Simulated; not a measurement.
# LuSi2Rh2: the cost of one run

Program: an electronic-structure code. Level of theory: DFT PBE, scalar-relativistic, plane waves, PAW. These are calculated values, not measurements.

2 further runs of the same task are left out: 2 set aside as unsound or not needed.

**1. The structure to begin with**

The structure is tetragonal, space group I4/mmm (No. 139). Conventional cell: a = 4.030 Å, b = 4.030 Å, c = 9.916 Å, α = 90.00°, β = 90.00°, γ = 90.00°. Lu (site symmetry 4/mmm) is surrounded by 8 Si at 3.09 Å and 8 Rh at 3.19 Å. Si (site symmetry 4mm) has 1 Si at 2.39 Å and 4 Rh at 2.39 Å and 4 Lu at 3.09 Å as nearest neighbours. Around Rh (site symmetry -4m2) lie 4 Si at 2.39 Å.

As a file:

```xyz
5
Lattice="-2.0149 2.0149 4.9578 2.0149 -2.0149 4.9578 2.0149 2.0149 -4.9578" Properties=species:S:1:pos:R:3 pbc="T T T"
Lu    0.0000    0.0000    0.0000
Si    0.0000    0.0000    3.7651
Si    0.0000    0.0000    6.1506
Rh    0.0000    2.0149    2.4789
Rh    2.0149    0.0000    2.4789
```

It is the result of an earlier relaxation at this level (volume 16.10 Å³/atom; gap on the mesh: none (metal)).

**2. Electronic structure at the relaxed geometry**

The input, input.yaml:

```yaml
crystal:
  lattice:
    - [-2.0149092203, 2.0149092203, 4.957848337]
    - [2.0149092203, -2.0149092203, 4.957848337]
    - [2.0149092203, 2.0149092203, -4.957848337]
  atoms:
    - { symbol: Lu, position: [0.0, 0.0, 0.0] }
    - { symbol: Si, position: [0.379713498, 0.379713498, 0.0] }
    - { symbol: Si, position: [0.620286502, 0.620286502, 0.0] }
    - { symbol: Rh, position: [0.75, 0.25, 0.5] }
    - { symbol: Rh, position: [0.25, 0.75, 0.5] }
basis:
  ecutwfc: 420
kpoints:
  mp_grid: { grid: [12, 12, 12] }
  band_path:
    path:
      - [[0.0, 0.0, 0.0], [0.0, 0.0, 0.5], [0.25, 0.25, 0.25], [0.0, 0.5, 0.0], [0.0, 0.0, 0.0], [0.5, 0.5, -0.5], [0.29129187, 0.70870813, -0.29129187]]
      - [[-0.29129187, 0.29129187, 0.29129187], [0.0, 0.0, 0.0]]
      - [[0.0, 0.0, 0.5], [-0.08258373, 0.08258373, 0.5]]
      - [[0.5, 0.5, -0.08258373], [0.5, 0.5, -0.5]]
    npoints: 14
hamiltonian:
  xc: pbe
scf:
  occupations: { method: gaussian, width: 0.1 }
  n_extra_bands: 12
output:
  forces: true
  stress: true
  eigenvalues: true
  populations: true
  dos: { projected: true, de: 0.02, nscf_kmesh: { grid: [18, 18, 18] } }
  bader: true
  write_density: true
  write_potential: true
  elf: true
  volumetric_format: npy
```

Launch:

```console
dft run input.yaml --threads 2 --pin off --max-ram 5120MiB --backend cpu --events-out ev --progress --plain --runs-dir out
```

**Question.** How long does this run take on 2 threads of AMD EPYC 7R43 (Zen 3), shared host, and how much memory does it need?

About 90 s, with a peak of 1.2 GiB.
